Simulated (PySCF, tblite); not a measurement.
# C₅H₁₁BOSi: geometry, infrared bands and NMR shifts

Aim: predict the infrared bands and NMR shifts of C₅H₁₁BOSi (`C=C/C(BO[SiH3])=C\C`).

Computed with tblite 0.8.0 and PySCF 2.14.0, with density-fitted response routines of our own, on a single molecule in the gas phase. Atoms count from 0, in the outputs and in this text.

### Step 1. Starting geometry

19 atoms, charge 0, multiplicity 1; geometry from: force field or distance geometry start.

Bonds of the start (Å): C0–C1 1.33, C1–C2 1.43, C2–B3 1.55, B3–O4 1.46, O4–Si5 1.68, C2–C6 1.34, C6–C7 1.47, C0–H8 1.08, C0–H9 1.10, C1–H10 1.10, B3–H11 1.18, Si5–H12 1.44, Si5–H13 1.48, Si5–H14 1.50, C6–H15 1.07, C7–H16 1.10, C7–H17 1.13, C7–H18 1.11.

### Step 2. Relaxing the molecule with GFN2-xTB

The job: settings as JSON, then the geometry in Å.

```
{"job": {"kind": "relax", "xc": "GFN2-xTB", "basis": "xTB"}, "charge": 0, "multiplicity": 1}
C     -0.120100     2.132700     0.653500
C     -0.870300     1.084400     0.341000
C     -0.445300    -0.023600    -0.461400
B      0.939700    -0.160400    -1.150500
O      2.152200     0.492000    -0.673400
Si     3.010100    -0.334900     0.515100
C     -1.314500    -1.018100    -0.687700
C     -2.673200    -1.044900    -0.118400
H      0.884400     2.204900     0.270700
H     -0.498400     2.944400     1.285900
H     -1.882000     1.078000     0.778500
H      0.940900    -0.554800    -2.258800
H      3.443100    -1.669600     0.173700
H      2.276100    -0.402800     1.793400
H      4.240000     0.458700     0.822200
H     -1.007100    -1.853500    -1.289400
H     -2.754200    -0.753900     0.940400
H     -3.010500    -2.124000    -0.148700
H     -3.320800    -0.445400    -0.793700
```

Command:

```console
OMP_NUM_THREADS=1 python probes_run.py task.json out
```

The driver reads the jobs from task.json and runs them one after another.

Standard output:

```text
step      E/eV     max force
  0    -635.49998    3.052
  1    -635.82233    2.000
  2    -635.97467    1.274
  3    -636.04016    0.922
  4    -636.11968    0.539
  5    -636.13906    0.408
  6    -636.16293    0.421
  7    -636.18746    0.384
  8    -636.20478    0.463
  9    -636.21781    0.399
 10    -636.23013    0.346
 11    -636.24312    0.371
 12    -636.25669    0.315
 13    -636.26960    0.297
 14    -636.28291    0.399
 15    -636.30190    0.439
 16    -636.31878    0.374
 17    -636.32716    0.201
 18    -636.33379    0.164
 19    -636.33940    0.231
 20    -636.34493    0.211
 21    -636.35060    0.155
 22    -636.35503    0.149
 23    -636.35885    0.168
 24    -636.36278    0.203
 25    -636.36667    0.133
 26    -636.36939    0.105
 27    -636.37108    0.089
 28    -636.37239    0.117
 29    -636.37410    0.116
 30    -636.37592    0.082
 31    -636.37746    0.070
 32    -636.37854    0.090
 33    -636.37930    0.082
 34    -636.37987    0.055
 35    -636.38038    0.063
 36    -636.38092    0.084
 37    -636.38161    0.080
 38    -636.38243    0.056
 39    -636.38323    0.066
 40    -636.38392    0.066
 41    -636.38456    0.065
 42    -636.38520    0.069
 43    -636.38580    0.059
 44    -636.38635    0.052
 45    -636.38692    0.059
 46    -636.38762    0.078
 47    -636.38840    0.088
 48    -636.38909    0.067
 49    -636.38964    0.049
 50    -636.39021    0.055
 51    -636.39091    0.085
 52    -636.39165    0.104
 53    -636.39231    0.084
 54    -636.39288    0.048
 55    -636.39341    0.055
 56    -636.39394    0.063
 57    -636.39446    0.064
 58    -636.39499    0.055
 59    -636.39564    0.061
 60    -636.39640    0.060
 61    -636.39718    0.082
 62    -636.39787    0.088
 63    -636.39851    0.074
 64    -636.39920    0.067
 65    -636.39999    0.089
 66    -636.40073    0.068
 67    -636.40139    0.068
 68    -636.40204    0.075
 69    -636.40288    0.090
 70    -636.40377    0.102
 71    -636.40473    0.077
 72    -636.40576    0.083
 73    -636.40706    0.090
 74    -636.40841    0.077
 75    -636.40954    0.068
 76    -636.41023    0.060
 77    -636.41091    0.058
 78    -636.41165    0.068
 79    -636.41264    0.062
 80    -636.41322    0.057
 81    -636.41405    0.059
 82    -636.41470    0.055
 83    -636.41518    0.040
 84    -636.41546    0.040
 85    -636.41575    0.037
 86    -636.41610    0.044
 87    -636.41650    0.057
 88    -636.41690    0.056
 89    -636.41737    0.057
 90    -636.41799    0.063
 91    -636.41874    0.074
 92    -636.41940    0.062
 93    -636.41971    0.050
 94    -636.42002    0.036
 95    -636.42021    0.030
 96    -636.42055    0.030
 97    -636.42070    0.031
 98    -636.42088    0.023
 99    -636.42099    0.024
100    -636.42111    0.029
101    -636.42127    0.032
102    -636.42154    0.036
103    -636.42196    0.057
104    -636.42258    0.066
105    -636.42339    0.069
106    -636.42439    0.066
107    -636.42548    0.071
108    -636.42662    0.084
109    -636.42788    0.103
110    -636.42858    0.142
111    -636.42899    0.270
112    -636.43139    0.091
113    -636.43238    0.083
114    -636.43343    0.078
115    -636.43421    0.101
116    -636.43488    0.063
117    -636.43544    0.058
118    -636.43572    0.037
119    -636.43596    0.038
120    -636.43621    0.056
121    -636.43656    0.057
122    -636.43696    0.056
123    -636.43739    0.053
124    -636.43775    0.041
125    -636.43812    0.041
126    -636.43852    0.047
127    -636.43889    0.047
128    -636.43919    0.053
129    -636.43944    0.040
130    -636.43991    0.056
131    -636.44009    0.062
132    -636.44061    0.077
133    -636.44125    0.074
134    -636.44221    0.080
135    -636.44328    0.084
136    -636.44430    0.082
137    -636.44561    0.074
138    -636.44668    0.099
139    -636.44766    0.096
140    -636.44856    0.090
141    -636.44931    0.078
142    -636.44988    0.080
143    -636.45047    0.066
144    -636.45106    0.041
145    -636.45133    0.044
146    -636.45170    0.050
147    -636.45205    0.067
148    -636.45238    0.061
149    -636.45267    0.053
150    -636.45290    0.027
151    -636.45296    0.032
152    -636.45300    0.014
153    -636.45305    0.015
154    -636.45308    0.018
155    -636.45315    0.024
156    -636.45323    0.022
157    -636.45331    0.020
158    -636.45338    0.019
159    -636.45345    0.018
160    -636.45354    0.017
161    -636.45364    0.021
162    -636.45376    0.027
163    -636.45391    0.030
164    -636.45409    0.035
165    -636.45429    0.034
166    -636.45449    0.040
167    -636.45467    0.043
168    -636.45486    0.047
169    -636.45504    0.034
170    -636.45522    0.023
171    -636.45533    0.022
172    -636.45542    0.021
173    -636.45552    0.021
174    -636.45562    0.023
175    -636.45572    0.024
176    -636.45581    0.021
177    -636.45590    0.022
178    -636.45597    0.021
179    -636.45603    0.026
180    -636.45608    0.023
181    -636.45613    0.014
182    -636.45617    0.012
183    -636.45620    0.017
184    -636.45622    0.017
185    -636.45623    0.010
```

Step by step: (not every step is listed)

```
step  energy from step 0 (eV)  largest force (eV/Å)
   0                   0.0000                3.0515
   1                  -0.3223                1.9997
   2                  -0.4747                1.2736
   3                  -0.5402                0.9216
   4                  -0.6197                0.5389
   5                  -0.6391                0.4078
   6                  -0.6629                0.4206
   7                  -0.6875                0.3836
   8                  -0.7048                0.4635
  25                  -0.8667                0.1331
  42                  -0.8852                0.0688
  59                  -0.8957                0.0610
  76                  -0.9102                0.0601
  93                  -0.9197                0.0500
 110                  -0.9286                0.1420
 127                  -0.9389                0.0466
 144                  -0.9511                0.0409
 161                  -0.9537                0.0209
 178                  -0.9560                0.0214
 180                  -0.9561                0.0235
 181                  -0.9561                0.0145
 182                  -0.9562                0.0124
 183                  -0.9562                0.0171
 184                  -0.9562                0.0170
 185                  -0.9562                0.0101
```

Close pairs (by a distance rule), those that changed most:

```
   bond  before (Å)  after (Å)  change (Å)
  B3–O4       1.457      1.319      -0.138
 O4–Si5       1.683      1.610      -0.073
 C7–H17       1.131      1.091      -0.040
  C1–C2       1.433      1.471      +0.039
Si5–H14       1.496      1.462      -0.034
 C7–H18       1.111      1.090      -0.021
Si5–H12       1.444      1.465      +0.021
  C2–B3       1.553      1.573      +0.020
```

The end geometry stands in the next job.

### Step 3. Vibrational analysis with GFN2-xTB

The job: settings as JSON, then the geometry in Å.

```
{"job": {"kind": "ir", "xc": "GFN2-xTB", "basis": "xTB"}, "charge": 0, "multiplicity": 1}
C      0.059317     1.729433     0.796106
C     -0.496822     0.528095     0.749638
C     -0.450588    -0.347406    -0.431865
B      0.942893    -0.673175    -1.085131
O      2.089326    -0.384050    -0.500684
Si     3.098095     0.109193     0.653106
C     -1.568598    -0.897268    -0.928997
C     -2.961370    -0.688929    -0.437553
H      0.551958     2.152787    -0.063314
H      0.022368     2.344113     1.679849
H     -1.001058     0.134264     1.625349
H      0.983106    -1.222096    -2.130616
H      4.254215    -0.780108     0.519739
H      2.506477    -0.013873     1.987063
H      3.420539     1.497710     0.329828
H     -1.486715    -1.551083    -1.788469
H     -2.992898    -0.021735     0.418649
H     -3.409589    -1.645279    -0.165883
H     -3.570460    -0.261342    -1.234276
```

Standard output:

```text
mode    cm-1     km/mol
  1      29.9      0.56
  2      55.4      0.55
  3      82.2      0.51
  4      97.8      0.25
  5     107.6      1.34
  6     146.8      0.17
  7     171.4      0.97
  8     233.2      1.00
  9     238.8      0.18
 10     293.6      1.60
 11     380.3      4.39
 12     460.1      2.11
 13     549.9      8.31
 14     603.7     68.13
 15     627.1     96.62
 16     685.8     12.47
 17     736.1     11.96
 18     754.2     54.06
 19     765.2    207.21
 20     784.2     92.03
 21     796.4    148.84
 22     833.7    479.82
 23     837.0      1.35
 24     883.7      5.39
 25     988.8     25.55
 26    1012.0     20.98
 27    1015.9     13.98
 28    1021.3      1.71
 29    1086.6     18.35
 30    1123.2     19.20
 31    1190.6     63.01
 32    1274.4      3.15
 33    1321.8     12.71
 34    1384.4    822.37
 35    1392.7     20.17
 36    1412.3     28.84
 37    1470.6      7.93
 38    1480.4      6.74
 39    1649.7     82.66
 40    1684.5     20.67
 41    2228.9    395.95
 42    2248.6    339.87
 43    2272.4    116.74
 44    2520.1    205.49
 45    2989.4     23.40
 46    3006.4     31.50
 47    3018.5     36.13
 48    3042.8     22.24
 49    3061.1     52.04
 50    3098.3     20.27
 51    3122.1     51.70
```

Which atoms move in the most intense modes:

```
cm⁻¹  km/mol                                   atoms
 765   207.2            H14 59 %, H12 18 %, H13 13 %
 796   148.8                      H13 38 %, H12 26 %
 834   479.8  H12 32 %, H13 26 %, H14 19 %, Si5 18 %
1384   822.4                        O4 46 %, B3 44 %
2229   395.9                      H13 57 %, H12 39 %
2249   339.9            H12 44 %, H13 27 %, H14 25 %
2272   116.7            H14 72 %, H12 14 %, H13 13 %
2520   205.5                                H11 92 %
```

### Step 4. Chemical shifts: PBE0/pcSseg-1

Settings changed since step 3:

```diff
@@ -1,2 +1,2 @@
-{"job": {"kind": "ir", "xc": "GFN2-xTB", "basis": "xTB"}, "charge": 0, "multiplicity": 1}
+{"job": {"kind": "nmr", "xc": "PBE0", "basis": "pcSseg-1"}, "charge": 0, "multiplicity": 1}
 C      0.059317     1.729433     0.796106
```

Level: GIAO PBE0/pcSseg-1 NMR shielding, non-relativistic, gas phase.

Standard output:

```text
coarse grid: 16048 points
cycle   1  E = -586.0492844314  dE =  9.071e-01  |g| = 7.439e-01  |ddm| = 3.872e+00
cycle   2  E = -585.9058776596  dE =  1.434e-01  |g| = 1.145e+00  |ddm| = 1.501e+00
cycle   3  E = -586.1550369663  dE = -2.492e-01  |g| = 1.409e-01  |ddm| = 1.037e+00
cycle   4  E = -586.1592376751  dE = -4.201e-03  |g| = 4.200e-02  |ddm| = 1.509e-01
cycle   5  E = -586.1596306224  dE = -3.929e-04  |g| = 1.809e-02  |ddm| = 4.953e-02
cycle   6  E = -586.1597100180  dE = -7.940e-05  |g| = 4.445e-03  |ddm| = 1.757e-02
cycle   7  E = -586.1597148662  dE = -4.848e-06  |g| = 7.740e-04  |ddm| = 4.939e-03
final grid: 149480 points
cycle   8  E = -586.2172224160  dE = -4.147e-05  |g| = 1.050e-02  |ddm| = 3.420e-02
cycle   9  E = -586.2172016475  dE =  2.077e-05  |g| = 1.493e-02  |ddm| = 1.907e-02
cycle  10  E = -586.2172461543  dE = -4.451e-05  |g| = 1.797e-03  |ddm| = 1.142e-02
cycle  11  E = -586.2172468525  dE = -6.982e-07  |g| = 2.266e-04  |ddm| = 1.569e-03
cycle  12  E = -586.2172468615  dE = -8.961e-09  |g| = 1.224e-04  |ddm| = 2.883e-04
cycle  13  E = -586.2172468650  dE = -3.491e-09  |g| = 3.824e-05  |ddm| = 1.314e-04
cycle  14  E = -586.2172468654  dE = -3.873e-10  |g| = 6.660e-06  |ddm| = 4.209e-05
converged SCF energy = -586.2172468654

GIAO shielding tensors (ppm)
atom      isotropic    diamagn.    paramagn.     s11        s22        s33       span
  0 C       61.717     257.947    -196.229    -47.398     68.467    164.083    211.481
  1 C       39.807     258.414    -218.607    -83.479     44.466    158.434    241.913
  2 C       34.119     262.277    -228.157    -58.884     12.882    148.361    207.245
  3 B       59.903     196.796    -136.893     30.903     53.240     95.566     64.663
  4 O      188.004     395.026    -207.022     54.539    114.549    394.924    340.386
  5 Si     397.566     879.416    -481.850    360.018    375.807    456.874     96.856
  6 C       24.915     255.617    -230.701    -95.277     13.811    156.212    251.490
  7 C      166.368     249.009     -82.641    148.958    169.126    181.021     32.062
  8 H       26.415      34.489      -8.074     22.169     27.325     29.752      7.583
  9 H       26.118      31.613      -5.495     22.926     26.468     28.961      6.034
 10 H       24.606      34.096      -9.491     22.066     23.774     27.977      5.912
 11 H       26.540      31.459      -4.920     24.501     27.062     28.057      3.556
 12 H       26.494      27.964      -1.469     22.940     25.064     31.480      8.539
 13 H       26.342      30.245      -3.903     22.437     26.667     29.922      7.485
 14 H       26.635      29.324      -2.689     23.915     25.139     30.851      6.935
 15 H       25.022      33.720      -8.698     22.649     23.919     28.499      5.850
 16 H       29.350      31.230      -1.881     24.648     30.371     33.030      8.382
 17 H       29.854      27.867       1.987     26.362     27.230     35.969      9.606
 18 H       29.747      27.743       2.005     26.231     27.273     35.737      9.506
```

It took 41 s on 1 thread of Arm Neoverse V2, shared host; peak memory 0.88 GiB.

Shifts follow as δ = σ(reference) − σ, with reference shieldings (ppm) from runs at the same level and on the same kind of geometry: 1H TMS 31.72, 13C TMS 186.9, 29Si TMS 349.2, 17O H2O 336.1, 11B BF3·OEt2 100.1. The references are single molecules in the gas phase, so shifts against H2O, NH3 or PH3 are not on the usual liquid scales. Atoms listed in one row are averaged.

```
        atoms                           environment  σ (ppm)  δ (ppm)  δ scaled to CDCl3
           C6                             alkene CH     24.9    162.0              156.2
           C2       fully substituted alkene carbon     34.1    152.8              147.2
           C1                             alkene CH     39.8    147.1              141.7
           C0                  terminal =CH2 carbon     61.7    125.2              120.3
           C7                 allylic methyl carbon    166.4     20.6               18.1
          H10              hydrogen on an alkene CH    24.61     7.11               6.81
          H15              hydrogen on an alkene CH    25.02     6.70               6.42
           H9    hydrogen on a terminal =CH2 carbon    26.12     5.60               5.38
           H8    hydrogen on a terminal =CH2 carbon    26.42     5.30               5.10
H12, H13, H14     hydrogen on a silicon bonded to O    26.49     5.23                  –
          H11    hydrogen on a boron bonded to C, O    26.54     5.18                  –
H16, H17, H18  hydrogen on an allylic methyl carbon    29.65     2.07               2.05
           B3               boron bonded to C, O, H     59.9     40.2                  –
           O4                oxygen bonded to B, Si    188.0    148.1                  –
          Si5              silicon bonded to O, 3 H    397.6    -48.4                  –
```

The scaled column applies a straight-line fit of computed shieldings to shifts measured in CDCl3 (root-mean-square error 0.16 ppm for H, 1.9 ppm for C).

The run also stored atomic charges by several schemes (e):

```
atoms  Mulliken    IAO  Hirshfeld  ESP fit
   C0     -0.17  -0.32      -0.10    -0.60
   C1     -0.18  -0.13      -0.04     0.16
   C2     -0.34  -0.17      -0.09    -0.32
   B3      0.50   0.25       0.18     0.41
   O4     -0.55  -0.61      -0.24    -0.39
  Si5      0.68   0.88       0.39     0.62
   C6     -0.18  -0.08      -0.01     0.05
   C7     -0.20  -0.43      -0.11    -0.34
```

Mayer bond orders: C0–C1 1.95, C1–C2 1.04, C2–B3 0.93, B3–O4 1.19, O4–Si5 0.90, C2–C6 1.84, C6–C7 1.08.

Orbitals, density, ELF and potential are computed afterwards from the orbital file.

Frontier orbitals at PBE0/pcSseg-1, with the share of their density that lies nearest to each atom:

```
orbital  energy (eV)                              lies on
   HOMO        -6.96  C0, C2, C6 about 21 % each; C1 13 %
   LUMO        -1.04            C6 28 %; B3 21 %; C2 13 %
```

ELF in a plane through or near 7 of the atoms.

Values, 10 rows by 14 columns:
```
0.00 0.00 0.00 0.00 0.00 0.00 0.00 0.00 0.00 0.00 0.00 0.00 0.00 0.00
0.00 0.00 0.00 0.00 0.00 0.01 0.13 0.00 0.00 0.00 0.00 0.00 0.00 0.00
0.00 0.00 0.00 0.00 0.00 0.79 1.00 0.22 0.02 0.00 0.00 0.00 0.00 0.00
0.00 0.00 0.01 0.02 0.01 0.32 0.62 0.59 0.26 0.07 0.80 0.01 0.00 0.00
0.00 0.00 0.47 0.89 0.36 0.04 0.77 0.18 0.24 0.55 0.85 0.22 0.01 0.00
0.00 0.00 0.24 0.32 0.14 0.63 0.12 0.31 0.80 0.83 0.27 0.69 0.03 0.00
0.00 0.03 0.82 0.74 0.59 0.47 0.36 0.71 0.50 0.93 0.06 0.04 0.00 0.00
0.00 0.00 0.26 0.12 0.08 0.10 0.92 0.88 0.15 0.99 0.21 0.00 0.00 0.00
0.00 0.00 0.00 0.00 0.00 0.00 0.80 0.62 0.00 0.00 0.00 0.00 0.00 0.00
0.00 0.00 0.00 0.00 0.00 0.00 0.00 0.00 0.00 0.00 0.00 0.00 0.00 0.00
```
The map spans 13.3 Å across and 10.7 Å up, centred on the molecule. Atoms in the plane (x, y in Å): C1 (0.2, 1.0), C2 (0.6, -0.4), B3 (-0.6, -1.4), O4 (-1.8, -1.2), C6 (1.9, -0.8), C7 (3.1, 0.0), H15 (2.1, -1.9).

log10 of the density (e/Å³) in the same plane.

Values, 10 rows by 14 columns:
```
-4.0 -4.0 -4.0 -4.0 -4.0 -4.0 -4.0 -4.0 -4.0 -4.0 -4.0 -4.0 -4.0 -4.0
-4.0 -4.0 -4.0 -4.0 -4.0 -3.0 -2.4 -3.0 -4.0 -4.0 -4.0 -4.0 -4.0 -4.0
-4.0 -4.0 -4.0 -4.0 -3.1 -1.5 -0.5 -1.5 -2.5 -3.4 -3.7 -4.0 -4.0 -4.0
-4.0 -3.9 -2.8 -2.4 -2.2 -1.1  0.0 -0.3 -1.3 -1.7 -1.5 -2.6 -3.8 -4.0
-4.0 -3.0 -1.6 -0.7 -0.9 -1.3 -0.3  0.4 -0.7 -0.7 -0.1 -1.2 -2.6 -4.0
-4.0 -2.7 -1.2 -0.3  0.1 -0.4 -0.8  0.6  0.1  0.1  0.4 -0.6 -2.3 -4.0
-4.0 -2.6 -1.3 -0.7 -0.3  1.3  0.6 -0.2 -0.2  0.2 -1.1 -1.9 -3.0 -4.0
-4.0 -3.2 -2.3 -2.1 -1.8 -1.3 -0.6 -0.9 -1.4 -0.9 -2.0 -3.5 -4.0 -4.0
-4.0 -4.0 -3.7 -3.5 -3.6 -2.7 -1.8 -2.0 -2.7 -2.9 -3.5 -4.0 -4.0 -4.0
-4.0 -4.0 -4.0 -4.0 -4.0 -4.0 -3.5 -3.6 -4.0 -4.0 -4.0 -4.0 -4.0 -4.0
```
The map spans 13.3 Å across and 10.7 Å up, centred on the molecule. Atoms in the plane (x, y in Å): C1 (0.2, 1.0), C2 (0.6, -0.4), B3 (-0.6, -1.4), O4 (-1.8, -1.2), C6 (1.9, -0.8), C7 (3.1, 0.0), H15 (2.1, -1.9).

On the surface of density 0.002 e/bohr³ the electrostatic potential runs from -0.71 V near O4 to 1.23 V near H14.

### Step 5. Summary of results

```
                                                              quantity                                         value
                             strongest single infrared mode (GFN2-xTB)                         1384 cm⁻¹, 822 km/mol
                                          zero-point energy (GFN2-xTB)                                 89.0 kcal/mol
                                13C shifts against TMS (PBE0/pcSseg-1)          162.0, 152.8, 147.1, 125.2, 20.6 ppm
1H shifts against TMS (PBE0/pcSseg-1, means over atoms taken as alike)  7.11, 6.70, 5.60, 5.30, 5.23, 5.18, 2.07 ppm
                           11B shifts against BF3·OEt2 (PBE0/pcSseg-1)                                      40.2 ppm
                                17O shifts against H2O (PBE0/pcSseg-1)                                     148.1 ppm
                               29Si shifts against TMS (PBE0/pcSseg-1)                                     -48.4 ppm
                                 surface potential, least and greatest                            -0.71 V and 1.23 V
```

In words: The optimisation took 185 steps and gained 0.956 eV; among the bonded pairs, B3–O4 changed most, from 1.457 to 1.319 Å. No mode is imaginary among the 51: a minimum at this level. The strongest single mode, at 1384 cm⁻¹, moves mainly O4 and B3. Unscaled tight-binding wavenumbers are off by several per cent, some by more. Its intensities can rank the bands wrongly. At PBE0/pcSseg-1: The widest tensor belongs to O4: span 340 ppm, with a paramagnetic part of -207 ppm. By nearest atom (PBE0/pcSseg-1), the HOMO sits on C0, C2, C6 about 21 % each; C1 13 % and the LUMO on C6 28 %; B3 21 %.
